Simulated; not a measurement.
# ZnBr3: a trial structure relaxed

Aim: relax a trial structure of ZnBr3 and see where it ends.

Program: an electronic-structure code. Level of theory: DFT PBE, scalar-relativistic, plane waves, PAW. These are calculated values, not measurements.

**1. The system as given**

Symmetry: P4/mmm, No. 123, tetragonal system. The conventional cell has a = 4.492 Å, b = 4.492 Å, c = 6.538 Å, α = 90.00°, β = 90.00°, γ = 90.00°. Zn (site symmetry 4/mmm) is surrounded by 2 Br at 1.78 Å. Br (site symmetry 4mm) has 1 Zn at 1.78 Å as nearest neighbours. Br (site symmetry 4/mmm) is surrounded by 8 Br at 3.51 Å.

Structure file:

```
CELL_PARAMETERS angstrom
4.49154 0.00000 0.00000
0.00000 4.49154 0.00000
0.00000 0.00000 6.53806
ATOMIC_POSITIONS crystal
Zn 0.00000 0.00000 0.00000
Br 0.00000 0.00000 0.27252
Br 0.00000 0.00000 0.72748
Br 0.50000 0.50000 0.50000
```

The cell is invented: random cell by space group and Wyckoff sites (P4/mmm, No. 123). Lengths come from tabulated atomic sizes and are only a guess.

**2. A first look at the guess**

File input.yaml:

```yaml
crystal:
  lattice:
    - [4.4915421, 0.0, 0.0]
    - [0.0, 4.4915421, 0.0]
    - [0.0, 0.0, 6.53806374]
  atoms:
    - { symbol: Zn, position: [0.0, 0.0, 0.0] }
    - { symbol: Br, position: [0.0, 0.0, 0.27252357] }
    - { symbol: Br, position: [0.0, 0.0, 0.72747643] }
    - { symbol: Br, position: [0.5, 0.5, 0.5] }
basis:
  ecutwfc: 420
kpoints:
  mp_grid: { grid: [4, 4, 4] }
hamiltonian:
  xc: pbe
scf:
  occupations: { method: gaussian, width: 0.1 }
  lower_state_search: "off"
output:
  forces: true
  stress: true
  eigenvalues: true
```

On the command line:

```console
$ dft run input.yaml --threads 1 --pin off --max-ram 2048MiB --backend cpu --events-out ev --progress --plain --runs-dir out
```

The log of the run, cut to the lines that bear on the results:

```text
[...]
SCF converged after 9 iterations
Free energy (F): -11663.744775 eV
[...]
E sigma→0 (E₀):  -11663.730387 eV
Entropy (-TS):   -0.028775 eV (-7.194 meV/atom)
Fermi energy:    1.720402 eV
[...]
--- Forces (eV/Å), atoms counted from 1 ---
  atom   1  Zn    -0.00000000     0.00000000     0.00000000
  atom   2  Br     0.00000000     0.00000000    15.66597227
  atom   3  Br     0.00000000     0.00000000   -15.66597227
  atom   4  Br     0.00000000     0.00000000     0.00000000
[...]
--- Stress (GPa, compression-positive) ---
        1.315984       0.000000       0.000000
        0.000000       1.315984       0.000000
        0.000000       0.000000      76.306710
  P = ⅓ Tr σ = 26.3129 GPa (263.129 kbar)
--- Band table (eV; the first three rows and the last of 18) ---
  k-point 0: bands = ["-14.7021", "-13.0495", "-11.1396", "-7.1605", "-6.8322", "-6.8322", "-5.6324", "-5.6114", "-3.0969", "-1.2756", "-1.2756", "-0.2016", "0.7567", "0.7567", "1.0623", "1.5440", "1.5440", "6.0351", "8.1411", "8.1411", "8.1817"]
[...]
```

Run time: 3.6 s. Hardware: 1 thread of Arm Neoverse V2, shared host; peak memory 0.35 GiB.

Read-out: pressure 26.3 GPa, largest force 15.67 eV/Å, gap on this mesh none (metal). A cheap, loose relaxation comes first.

**3. Coarse relaxation**

Changes to input.yaml since step 2:

```diff
@@ -23 +23,6 @@
   eigenvalues: true
+relax:
+  adjacent_minimum: "off"
+  f_tol: 0.04
+  max_steps: 70
+  cell: { stress_tol: 0.4 }
```

On the command line:

```console
$ dft run input.yaml --threads 1 --pin off --max-ram 2048MiB --backend cpu --events-out ev --progress --plain --runs-dir out
```

The log of the run:

```text
Warning: RAYON_NUM_THREADS=1 ignored (pool sized by the plan → 1); use --threads N
Engine: dft, aarch64-unknown-linux-gnu
Pseudopotentials: kind: paw
Pseudopotential: Zn, paw, valence charge 12, recommended cutoff 420 eV (normal), Zn.paw
Pseudopotential: Br, paw, valence charge 7, recommended cutoff 420 eV (normal), Br.paw
Functional definition: PBE
  parameter kappa = 0.804
  parameter beta = 0.06672455060314922
  exchange = pbe_x(kappa = kappa, mu = beta*pi^2/3)
  correlation = pbe_c(beta = beta)
Crystal: 4 atoms, lattice volume = 131.899 Å³
Basis set: ecut = 420 eV, 2589 PW (Γ), exchange–correlation on 64×64×90 points (8 copies of the dense FFT grid, shifted against one another)
Bands: 21, of which v1, the nominal top of the filled ones, is band 17 counted from 1 (16 counted from 0)
Symmetry: 16 space group operations
Space group: P4/mmm (ITA 123), of the structure as read, at distance tolerance 5.1e-5 Å
k-points: 18 of 64
Non-local potential: Zn, projectors of the file, l = 0: 2, l = 1: 2, l = 2: 3, l = 3: 1
Non-local potential: Br, projectors of the file, l = 0: 2, l = 1: 2, l = 2: 2
PAW form: soft (Blöchl's): semilocal exchange-correlation on the pseudo side does not see the compensation charge
PAW one-centre angular grid: Zn, 590 points (default); XC on 64 Gauss nodes
PAW one-centre angular grid: Br, 110 points (default); XC on 64 Gauss nodes
Initial density: superposition of atomic densities (neutral atoms: chi_scale 0, normalization atom), corrected by the library's trained network
Initial wavefunctions: pseudopotential atomic-orbital guess
Functional: x = pbe(κ = 0.804, μ = 0.2195149727645171), c = pbe(β = 0.06672455060314922)
SCF iter   1: F=—  HF=-11663.747421 eV  |F-HF|=—  |Δ(HF+E_count)|=         —  Δρ=4.38e-3  dr2=2.02e-2  ethr=1.77e-3  ⟨swp⟩=8.0  Hψ=2309  notcnv=0
preconditioner: auto → LDOS  [metal: Δε(μ)=0.025 eV  Ē_g=11.878 eV  σ=0.100 eV  W_gap=0.14  n_scr=20 (ndim 8)  ℏωp=18.6 eV  f_vac=0.142  D(μ)=5.88/eV (n_scr^D=48)  β→1.0]
SCF iter   2: F=—  HF=-11663.746774 eV  |F-HF|=—  |Δ(HF+E_count)|=   6.46e-4  Δρ=1.55e-3  dr2=7.69e-3  ethr=6.13e-5  ⟨swp⟩=2.0  Hψ=885  notcnv=0
SCF iter   3: F=—  HF=-11663.744976 eV  |F-HF|=—  |Δ(HF+E_count)|=   1.80e-3  Δρ=5.35e-4  dr2=7.32e-4  ethr=2.33e-5  ⟨swp⟩=2.1  Hψ=659  notcnv=0
SCF iter   4: F=—  HF=-11663.744871 eV  |F-HF|=—  |Δ(HF+E_count)|=   1.05e-4  Δρ=2.42e-4  dr2=2.57e-4  ethr=2.22e-6  ⟨swp⟩=2.2  Hψ=617  notcnv=0
SCF iter   5: F=—  HF=-11663.744856 eV  |F-HF|=—  |Δ(HF+E_count)|=   1.48e-5  Δρ=2.51e-4  dr2=1.72e-4  ethr=7.79e-7  ⟨swp⟩=2.0  Hψ=468  notcnv=0
SCF iter   6: F=—  HF=-11663.744828 eV  |F-HF|=—  |Δ(HF+E_count)|=   2.87e-5  Δρ=1.26e-4  dr2=6.91e-5  ethr=5.22e-7  ⟨swp⟩=2.0  Hψ=458  notcnv=0
SCF iter   7: F=—  HF=-11663.744775 eV  |F-HF|=—  |Δ(HF+E_count)|=   5.27e-5  Δρ=3.83e-5  dr2=4.05e-6  ethr=2.09e-7  ⟨swp⟩=2.7  Hψ=576  notcnv=0
SCF iter   8: F=—  HF=-11663.744775 eV  |F-HF|=—  |Δ(HF+E_count)|=   2.25e-7  Δρ=2.00e-5  dr2=4.03e-7  ethr=1.23e-8  ⟨swp⟩=2.6  Hψ=630  notcnv=0
SCF iter   9: F=-11663.744775 eV  HF=-11663.744775 eV  |F-HF|=3.46e-8  |Δ(HF+E_count)|=   8.63e-9  Δρ=6.03e-6  dr2=4.94e-8  ethr=3.03e-10  ⟨swp⟩=7.3  Hψ=1980  notcnv=0
SCF 1 converged in 9 iterations: F = -11663.744775 eV  dr2 = 4.94e-8
relax step   1: F+E_penalty+E_count = -11663.74477512 eV  Δ(F+E_penalty+E_count) = +0.000e0 eV  max|allowed force component| = 1.567e1 eV/Å  Δτ_max = 0.0000 Å  P = +26.313 GPa  Ω = 131.899 Å³  (9 SCF iters, dr2 threshold 1.00e-7 eV, accepted)
Crystal: 4 atoms, lattice volume = 139.259 Å³
Basis set: ecut = 420 eV, 2751 PW (Γ), exchange–correlation on 64×64×90 points (8 copies of the dense FFT grid, shifted against one another)
Initial density: handed on by an earlier stage of this run
Initial wavefunctions: those handed on with the density
iter 1 solved again at ethr=4.88e-4 eV; its pass at ethr=3.10e-3 eV (dr2=1.61e-1 eV) is discarded
SCF iter   1: F=—  HF=-11668.265387 eV  |F-HF|=—  |Δ(HF+E_count)|=         —  Δρ=1.37e-2  dr2=1.64e-1  ethr=4.88e-4  ⟨swp⟩=1.0  Hψ=2565  notcnv=0
preconditioner: auto → LDOS  [metal: Δε(μ)=0.062 eV  Ē_g=10.791 eV  σ=0.100 eV  W_gap=0.34  n_scr=20 (ndim 8)  ℏωp=18.1 eV  f_vac=0.173  D(μ)=3.90/eV (n_scr^D=28)  β→1.0]
SCF iter   2: F=—  HF=-11668.231824 eV  |F-HF|=—  |Δ(HF+E_count)|=   3.36e-2  Δρ=9.28e-3  dr2=6.56e-2  ethr=4.88e-4  ⟨swp⟩=2.9  Hψ=778  notcnv=0
SCF iter   3: F=—  HF=-11668.214059 eV  |F-HF|=—  |Δ(HF+E_count)|=   1.78e-2  Δρ=4.56e-3  dr2=1.52e-2  ethr=1.99e-4  ⟨swp⟩=2.0  Hψ=844  notcnv=0
SCF iter   4: F=—  HF=-11668.205470 eV  |F-HF|=—  |Δ(HF+E_count)|=   8.59e-3  Δρ=9.65e-4  dr2=7.43e-4  ethr=4.60e-5  ⟨swp⟩=2.0  Hψ=625  notcnv=0
SCF iter   5: F=—  HF=-11668.205101 eV  |F-HF|=—  |Δ(HF+E_count)|=   3.69e-4  Δρ=1.17e-4  dr2=4.09e-5  ethr=2.25e-6  ⟨swp⟩=2.1  Hψ=731  notcnv=0
SCF iter   6: F=—  HF=-11668.205266 eV  |F-HF|=—  |Δ(HF+E_count)|=   1.65e-4  Δρ=4.89e-5  dr2=5.72e-6  ethr=1.24e-7  ⟨swp⟩=2.0  Hψ=564  notcnv=0
SCF iter   7: F=—  HF=-11668.205266 eV  |F-HF|=—  |Δ(HF+E_count)|=   3.84e-7  Δρ=2.33e-5  dr2=2.00e-6  ethr=1.73e-8  ⟨swp⟩=1.2  Hψ=410  notcnv=0
SCF iter   8: F=—  HF=-11668.205265 eV  |F-HF|=—  |Δ(HF+E_count)|=   3.45e-7  Δρ=1.28e-5  dr2=7.01e-7  ethr=6.07e-9  ⟨swp⟩=2.0  Hψ=620  notcnv=0
SCF iter   9: F=-11668.205265 eV  HF=-11668.205265 eV  |F-HF|=5.87e-8  |Δ(HF+E_count)|=   1.81e-7  Δρ=6.10e-6  dr2=7.65e-8  ethr=1.21e-9  ⟨swp⟩=4.8  Hψ=1422  notcnv=0
the search or the solves at the SCF's close seem to have found levels that the self-consistency loop had missed (the run counts 1). By its estimate they hold under 1e-12 electrons; where the run keeps them, the occupations were computed again with them
SCF 2 converged in 9 iterations: F = -11668.205265 eV  dr2 = 7.65e-8
relax step   2: F+E_penalty+E_count = -11668.20526509 eV  Δ(F+E_penalty+E_count) = -4.460e0 eV  max|allowed force component| = 9.127e-1 eV/Å  Δτ_max = 0.1925 Å  P = +7.752 GPa  Ω = 139.259 Å³  energy of the carried Pulay correction = -1.843e-3 eV  (9 SCF iters, dr2 threshold 4.00e-7 eV, accepted)
Crystal: 4 atoms, lattice volume = 146.482 Å³
Basis set: ecut = 420 eV, 2863 PW (Γ), exchange–correlation on 64×64×90 points (8 copies of the dense FFT grid, shifted against one another)
iter 1 solved again at ethr=8.25e-5 eV; its pass at ethr=3.10e-3 eV (dr2=2.72e-2 eV) is discarded
SCF iter   1: F=—  HF=-11668.752812 eV  |F-HF|=—  |Δ(HF+E_count)|=         —  Δρ=3.22e-3  dr2=2.88e-2  ethr=8.25e-5  ⟨swp⟩=2.1  Hψ=2638  notcnv=0
preconditioner: auto → LDOS  [metal: Δε(μ)=0.078 eV  Ē_g=10.407 eV  σ=0.100 eV  W_gap=0.41  n_scr=20 (ndim 8)  ℏωp=17.6 eV  f_vac=0.172  D(μ)=4.63/eV (n_scr^D=36)  β→1.0]
SCF iter   2: F=—  HF=-11668.749823 eV  |F-HF|=—  |Δ(HF+E_count)|=   2.99e-3  Δρ=2.13e-3  dr2=1.48e-2  ethr=8.25e-5  ⟨swp⟩=2.1  Hψ=723  notcnv=0
SCF iter   3: F=—  HF=-11668.746705 eV  |F-HF|=—  |Δ(HF+E_count)|=   3.12e-3  Δρ=9.00e-4  dr2=3.34e-3  ethr=4.49e-5  ⟨swp⟩=2.1  Hψ=603  notcnv=0
SCF iter   4: F=—  HF=-11668.746254 eV  |F-HF|=—  |Δ(HF+E_count)|=   4.52e-4  Δρ=6.71e-4  dr2=1.54e-3  ethr=1.01e-5  ⟨swp⟩=2.0  Hψ=572  notcnv=0
SCF iter   5: F=—  HF=-11668.746013 eV  |F-HF|=—  |Δ(HF+E_count)|=   2.41e-4  Δρ=4.40e-4  dr2=7.14e-4  ethr=4.67e-6  ⟨swp⟩=2.0  Hψ=504  notcnv=0
SCF iter   6: F=—  HF=-11668.745790 eV  |F-HF|=—  |Δ(HF+E_count)|=   2.23e-4  Δρ=1.42e-4  dr2=5.85e-5  ethr=2.16e-6  ⟨swp⟩=2.1  Hψ=617  notcnv=0
SCF iter   7: F=—  HF=-11668.745728 eV  |F-HF|=—  |Δ(HF+E_count)|=   6.19e-5  Δρ=4.61e-5  dr2=3.05e-6  ethr=1.77e-7  ⟨swp⟩=2.2  Hψ=627  notcnv=0
SCF iter   8: F=-11668.745729 eV  HF=-11668.745729 eV  |F-HF|=2.91e-8  |Δ(HF+E_count)|=   9.60e-7  Δρ=1.18e-5  dr2=2.09e-7  ethr=1.21e-9  ⟨swp⟩=5.8  Hψ=2323  notcnv=0
SCF 3 converged in 8 iterations: F = -11668.745729 eV  dr2 = 2.09e-7
relax step   3: F+E_penalty+E_count = -11668.74572858 eV  Δ(F+E_penalty+E_count) = -5.405e-1 eV  max|allowed force component| = 7.424e-1 eV/Å  Δτ_max = 0.0427 Å  P = +4.379 GPa  Ω = 146.482 Å³  energy of the carried Pulay correction = -3.558e-3 eV  (8 SCF iters, dr2 threshold 4.00e-7 eV, accepted)
[... from here on, the SCF cycles and remarks between the steps are left out ...]
relax step   4: F+E_penalty+E_count = -11669.02076060 eV  Δ(F+E_penalty+E_count) = -2.750e-1 eV  max|allowed force component| = 3.911e-2 eV/Å  Δτ_max = 0.0251 Å  P = +1.642 GPa  Ω = 156.689 Å³  energy of the carried Pulay correction = -5.835e-3 eV  (8 SCF iters, dr2 threshold 4.00e-7 eV, accepted)
relax step   5: F+E_penalty+E_count = -11669.08727248 eV  Δ(F+E_penalty+E_count) = -6.651e-2 eV  max|allowed force component| = 2.222e-1 eV/Å  Δτ_max = 0.0238 Å  P = +0.467 GPa  Ω = 164.390 Å³  energy of the carried Pulay correction = -7.451e-3 eV  (9 SCF iters, dr2 threshold 4.00e-7 eV, accepted)
relax step   6: F+E_penalty+E_count = -11669.10807977 eV  Δ(F+E_penalty+E_count) = -2.081e-2 eV  max|allowed force component| = 7.474e-2 eV/Å  Δτ_max = 0.0226 Å  P = +0.259 GPa  Ω = 170.892 Å³  energy of the carried Pulay correction = -8.752e-3 eV  (8 SCF iters, dr2 threshold 4.00e-7 eV, accepted)
relax step   7: F+E_penalty+E_count = -11669.11395590 eV  Δ(F+E_penalty+E_count) = -5.876e-3 eV  max|allowed force component| = 1.105e-2 eV/Å  Δτ_max = 0.0190 Å  P = +0.055 GPa  Ω = 177.016 Å³  energy of the carried Pulay correction = -9.929e-3 eV  (7 SCF iters, dr2 threshold 3.49e-7 eV, accepted)
relax step   8: F+E_penalty+E_count = -11669.14797934 eV  Δ(F+E_penalty+E_count) = -3.402e-2 eV  max|allowed force component| = 1.184e-2 eV/Å  Δτ_max = 0.0000 Å  P = +0.357 GPa  Ω = 177.016 Å³  stress off target by 7.58e-1 GPa  SCF on the basis re-selected at this cell (its energy is not comparable with the rows above)  (10 SCF iters)
relax step   9: F+E_penalty+E_count = -11669.15878838 eV  Δ(F+E_penalty+E_count) = -1.081e-2 eV  max|allowed force component| = 2.639e-2 eV/Å  Δτ_max = 0.0270 Å  P = +0.096 GPa  Ω = 183.600 Å³  energy of the carried Pulay correction = -7.188e-4 eV  (9 SCF iters, dr2 threshold 4.00e-7 eV, accepted)
relax step  10: F+E_penalty+E_count = -11669.16073665 eV  Δ(F+E_penalty+E_count) = -1.948e-3 eV  max|allowed force component| = 6.963e-3 eV/Å  Δτ_max = 0.0178 Å  P = +0.027 GPa  Ω = 187.775 Å³  energy of the carried Pulay correction = -1.213e-3 eV  (10 SCF iters, accepted)
Basis set: ecut = 420 eV, 3671 PW (Γ), exchange–correlation on 72×72×108 points (8 copies of the dense FFT grid, shifted against one another)
iter 1 solved again at ethr=1.76e-6 eV; its pass at ethr=3.10e-3 eV (dr2=5.82e-4 eV) is discarded
SCF iter   1: F=—  HF=-11669.155638 eV  |F-HF|=—  |Δ(HF+E_count)|=         —  Δρ=2.38e-4  dr2=6.18e-6  ethr=1.76e-6  ⟨swp⟩=3.2  Hψ=3093  notcnv=0
preconditioner: auto → LDOS  [metal: Δε(μ)=0.023 eV  Ē_g=9.882 eV  σ=0.100 eV  W_gap=0.13  n_scr=36 (ndim 8)  ℏωp=15.6 eV  f_vac=0.221  D(μ)=11.11/eV (n_scr^D=108)  β→1.0]
SCF iter   2: F=—  HF=-11669.161723 eV  |F-HF|=—  |Δ(HF+E_count)|=   6.08e-3  Δρ=9.28e-5  dr2=1.17e-5  ethr=1.87e-8  ⟨swp⟩=3.0  Hψ=871  notcnv=0
SCF iter   3: F=—  HF=-11669.161719 eV  |F-HF|=—  |Δ(HF+E_count)|=   3.81e-6  Δρ=3.74e-5  dr2=1.57e-6  ethr=1.87e-8  ⟨swp⟩=2.0  Hψ=575  notcnv=0
SCF iter   4: F=—  HF=-11669.161778 eV  |F-HF|=—  |Δ(HF+E_count)|=   5.86e-5  Δρ=4.99e-6  dr2=8.45e-8  ethr=4.74e-9  ⟨swp⟩=2.0  Hψ=514  notcnv=0
SCF iter   5: F=—  HF=-11669.161777 eV  |F-HF|=—  |Δ(HF+E_count)|=   3.43e-8  Δρ=1.93e-6  dr2=1.63e-8  ethr=2.56e-10  ⟨swp⟩=2.2  Hψ=558  notcnv=0
SCF iter   6: F=—  HF=-11669.161778 eV  |F-HF|=—  |Δ(HF+E_count)|=   1.97e-8  Δρ=1.55e-6  dr2=6.48e-9  ethr=4.94e-11  ⟨swp⟩=2.9  Hψ=660  notcnv=0
SCF iter   7: F=—  HF=-11669.161778 eV  |F-HF|=—  |Δ(HF+E_count)|=  9.95e-10  Δρ=7.64e-7  dr2=3.27e-9  ethr=1.96e-11  ⟨swp⟩=1.0  Hψ=378  notcnv=0
SCF iter   8: F=-11669.161778 eV  HF=-11669.161778 eV  |F-HF|=1.27e-9  |Δ(HF+E_count)|=  2.84e-10  Δρ=4.89e-7  dr2=1.64e-9  ethr=7.76e-12  ⟨swp⟩=4.2  Hψ=1232  notcnv=0
SCF 11 converged in 8 iterations: F = -11669.161778 eV  dr2 = 1.64e-9
relax step  11: F+E_penalty+E_count = -11669.16177750 eV  Δ(F+E_penalty+E_count) = -1.041e-3 eV  max|allowed force component| = 7.181e-3 eV/Å  Δτ_max = 0.0000 Å  P = +0.022 GPa  Ω = 187.775 Å³  stress off target by 4.29e-2 GPa  SCF on the basis re-selected at this cell (its energy is not comparable with the rows above)  (8 SCF iters)
basis re-selected at this cell: Δ(F+E_penalty+E_count) = -1.041e-3 eV, ΔP = -0.005 GPa vs the last step (what re-selecting the basis moved, of the pressure what is left beyond the Pulay correction that the steps carried, after the strain that the cell walked since its last selection, with what the two solves' SCF thresholds leave and, on support functions, any second-order correction that the steps lacked; it is no measure of the basis error at this ecutwfc). The dense FFT grid was sized anew with the basis: this SCF ran on 36×36×54 points, the steps before it on 32×32×54, so part of this shift can come from that change (see relax.cell in the input reference). This SCF's stress stands 4.29e-2 GPa from its target on what of the cell is left free (relax.cell.stress_tol is 4.00e-1 GPa) and its largest allowed force component is 7.18e-3 eV/Å (relax.f_tol is 4.00e-2 eV/Å): within both
SCF converged after 8 iterations
Free energy (F): -11669.161778 eV
Harris-Foulkes:  -11669.161778 eV  (|F-HF|=1.27e-9)
Internal energy: -11669.106203 eV  (E = F + TS)
E sigma→0 (E₀):  -11669.133990 eV
Entropy (-TS):   -0.055575 eV (-13.894 meV/atom)
Fermi energy:    -0.868695 eV
--- Per-component energies (eV) ---
  E_band       = -198.868304
  E_kinetic    = 524.619971
  E_local      = -3469.278484  (includes V_loc(G=0)·N_el)
  E_nonlocal   = 824.050218
  E_hartree    = 1353.693479
  E_xc         = -924.750495
  E_vxc        = -354.601404  (∫ρ·V_xc dr)
  E_paw        = -8567.593975  (= ΣΔE_a)
  E_vpaw       = -431.045046  (= ΣTr[D̂ρ^β])
  E_aug_tail   = -0.000364  (compensation charges beyond the density's cutoff)
  E_ewald      = -1409.846553
  E_smearing   = -0.055575  (= −TS)
  E_closure    = -0.000000  (closes the sum)
  Σ components = -11669.161778   (vs F -11669.161778, Δ=0.00e0)
--- Forces (eV/Å), atoms counted from 1 ---
  atom   1  Zn     0.00000000    -0.00000000     0.00000000
  atom   2  Br     0.00000000     0.00000000    -0.00718051
  atom   3  Br     0.00000000     0.00000000     0.00718051
  atom   4  Br     0.00000000    -0.00000000     0.00000000
  max |Σ_I F_I| component: 1.63e-30 eV/Å
--- Stress (GPa, compression-positive) ---
        0.011203       0.000000       0.000000
        0.000000       0.011203       0.000000
        0.000000       0.000000       0.042916
  P = ⅓ Tr σ = 0.0218 GPa (0.218 kbar)
--- Band table (eV; the first three rows and the last of 18) ---
  k-point 0: bands = ["-14.9405", "-14.5781", "-13.3810", "-7.6826", "-7.3866", "-7.3866", "-7.2639", "-7.2525", "-4.7045", "-3.0726", "-2.4388", "-2.4388", "-1.7289", "-1.7289", "-1.2428", "-0.8711", "-0.8711", "1.7728", "4.9865", "4.9865", "5.3716"]
  k-point 1: bands = ["-14.9001", "-14.6281", "-13.3771", "-7.6400", "-7.3870", "-7.3870", "-7.2639", "-7.2525", "-4.5790", "-3.4019", "-2.3572", "-2.3572", "-1.8696", "-1.8696", "-1.2670", "-0.8151", "-0.8151", "2.2239", "5.0499", "5.0499", "5.5205"]
  k-point 2: bands = ["-14.8347", "-14.7030", "-13.3732", "-7.5966", "-7.3873", "-7.3873", "-7.2639", "-7.2525", "-4.3352", "-3.8333", "-2.1410", "-2.1410", "-2.1361", "-2.1361", "-1.2837", "-0.7679", "-0.7679", "2.7203", "5.1168", "5.1168", "5.2931"]
  k-point 17: bands = ["-14.8058", "-14.6506", "-13.3697", "-7.5875", "-7.3948", "-7.3948", "-7.2586", "-7.2491", "-4.1165", "-3.7926", "-2.6307", "-2.6307", "-2.4772", "-2.4772", "-1.2164", "-0.7885", "-0.7885", "3.6883", "3.7408", "3.7408", "6.0222"]
--- Relaxed structure (9 steps of the walk, 9 accepted, 2 SCFs on fresh bases) ---
  F+E_penalty+E_count = -11669.16177750 eV   max|allowed force component| = 7.181e-3 eV/Å   (the final SCF, on the basis selected at the relaxed cell)
  cell:  # Å, volume = 187.7755 Å³
    - [4.831492088083227, -1.6993751390812627e-34, 0.0]
    - [-5.098125417243787e-34, 4.831492088083227, 0.0]
    - [0.0, 0.0, 8.044079826438637]
  atoms:
    - { symbol: Zn, position: [-6.555383840083935e-35, -1.6749623353775622e-37, 0.0] }
    - { symbol: Br, position: [-1.1553052708266736e-34, 4.3381524486278855e-35, 0.2747502177013727] }
    - { symbol: Br, position: [-1.1921544422049798e-34, 3.3499246707551243e-37, 0.7252497822986271] }
    - { symbol: Br, position: [0.5, 0.5, 0.5] }
```

It took 49 s on 1 thread of Arm Neoverse V2, shared host; peak memory 0.42 GiB.

Step by step:

| step | energy from step 1 (eV/cell) | largest force component (eV/Å) | pressure (GPa) | volume (Å³) |
| --- | --- | --- | --- | --- |
| 1 | 0.0000 | 15.6660 | 26.31 | 131.90 |
| 2 | -4.4605 | 0.9127 | 7.75 | 139.26 |
| 3 | -5.0010 | 0.7424 | 4.38 | 146.48 |
| 4 | -5.2760 | 0.0391 | 1.64 | 156.69 |
| 5 | -5.3425 | 0.2222 | 0.47 | 164.39 |
| 6 | -5.3633 | 0.0747 | 0.26 | 170.89 |
| 7 | -5.3692 | 0.0110 | 0.06 | 177.02 |
| 8 | -5.4032 | 0.0118 | 0.36 | 177.02 |
| 9 | -5.4140 | 0.0264 | 0.10 | 183.60 |
| 10 | -5.4160 | 0.0070 | 0.03 | 187.78 |
| 11 | -5.4170 | 0.0072 | 0.02 | 187.78 |

Step 1 is the start. Steps 8, 11 each repeat the geometry before them on a plane-wave basis chosen anew, so the energy can jump there without any move.

|  | before | after | change |
| --- | --- | --- | --- |
| a (Å) | 4.492 | 4.831 | +7.6 % |
| b (Å) | 4.492 | 4.831 | +7.6 % |
| c (Å) | 6.538 | 8.044 | +23.0 % |
| volume (Å³/atom) | 32.97 | 46.94 | +42.4 % |
| shortest distance (Å) | 1.782 | 2.210 | +24.0 % |
| space group (0.01 Å) | P4/mmm | P4/mmm | same |

The end holds layers, chains or molecules that no bond joins, and this functional has no dispersion term, so the space between them comes out too large.

Forces and stress were held to the start's 16 operations: a distortion of lower symmetry was not tested.

(Continued in part 2 of 2.)
